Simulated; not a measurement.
# CH₃BFNS: Born-Oppenheimer dynamics

Method: r2SCAN/def2-SVP with rVV10 dispersion; program: unnamed code, Gaussian basis.

## 1. The geometry

An earlier PBE0-D4/def2-TZVP relaxation fixed the geometry.

SMILES `N=CB(F)S`, 8 atoms, charge 0, spin multiplicity 1.

Atoms are counted from 1 here; the program's logs count them from 0.

Bond lengths: N1–C2 1.271 Å, N1–H6 1.024 Å, C2–B3 1.573 Å, C2–H7 1.096 Å, B3–F4 1.328 Å, B3–S5 1.793 Å, S5–H8 1.343 Å. Angles: C2–N1–H6 110.4°, N1–C2–B3 123.7°, N1–C2–H7 116.3°, B3–C2–H7 120.0°, C2–B3–F4 118.1°, C2–B3–S5 124.2°, F4–B3–S5 117.7°, B3–S5–H8 95.0°.

As a file:

```mol
CH3BFNS
  3D, bonds by distance, orders not assigned

  8  7  0  0  0  0  0  0  0  0999 V2000
   -0.6421    0.7751    1.5976 N   0  0
    0.1358    0.4908    0.6339 C   0  0
   -0.2463   -0.4865   -0.5383 B   0  0
   -1.4540   -1.0382   -0.5243 F   0  0
    0.8460   -0.9064   -1.8972 S   0  0
   -1.5338    0.2825    1.4932 H   0  0
    1.1223    0.9679    0.6498 H   0  0
    1.8643   -0.1421   -1.4704 H   0  0
  1  2  8  0
  2  3  8  0
  3  4  8  0
  3  5  8  0
  1  6  8  0
  2  7  8  0
  5  8  8  0
M  END
```

## 2. The run

in.yaml

```yaml
crystal:
  periodic: [false, false, false]
  atoms:
    - {symbol: N, position_ang: [-0.642086, 0.775050, 1.597581]}
    - {symbol: C, position_ang: [0.135792, 0.490770, 0.633933]}
    - {symbol: B, position_ang: [-0.246281, -0.486478, -0.538260]}
    - {symbol: F, position_ang: [-1.454024, -1.038248, -0.524330]}
    - {symbol: S, position_ang: [0.845951, -0.906383, -1.897243]}
    - {symbol: H, position_ang: [-1.533834, 0.282456, 1.493189]}
    - {symbol: H, position_ang: [1.122305, 0.967860, 0.649828]}
    - {symbol: H, position_ang: [1.864278, -0.142127, -1.470396]}
basis:
  gaussian: {orbitals: def2-SVP}
hamiltonian: {xc: {name: r2SCAN}, dispersion: rvv10}
md: {timestep: 1 fs, n_steps: 50, ensemble: nve, temperature: 1500, initial_velocities: maxwell_boltzmann, seed: 535}
```

Command:

```bash
$ dft run in.yaml --threads 2 --pin off --events-out ev --progress --plain --max-ram 4352MiB
```

Q: Estimate wall time and peak memory on 2 threads of Intel Xeon Platinum 8559C, shared host.

About 2.2 min, with a peak of 0.39 GiB.
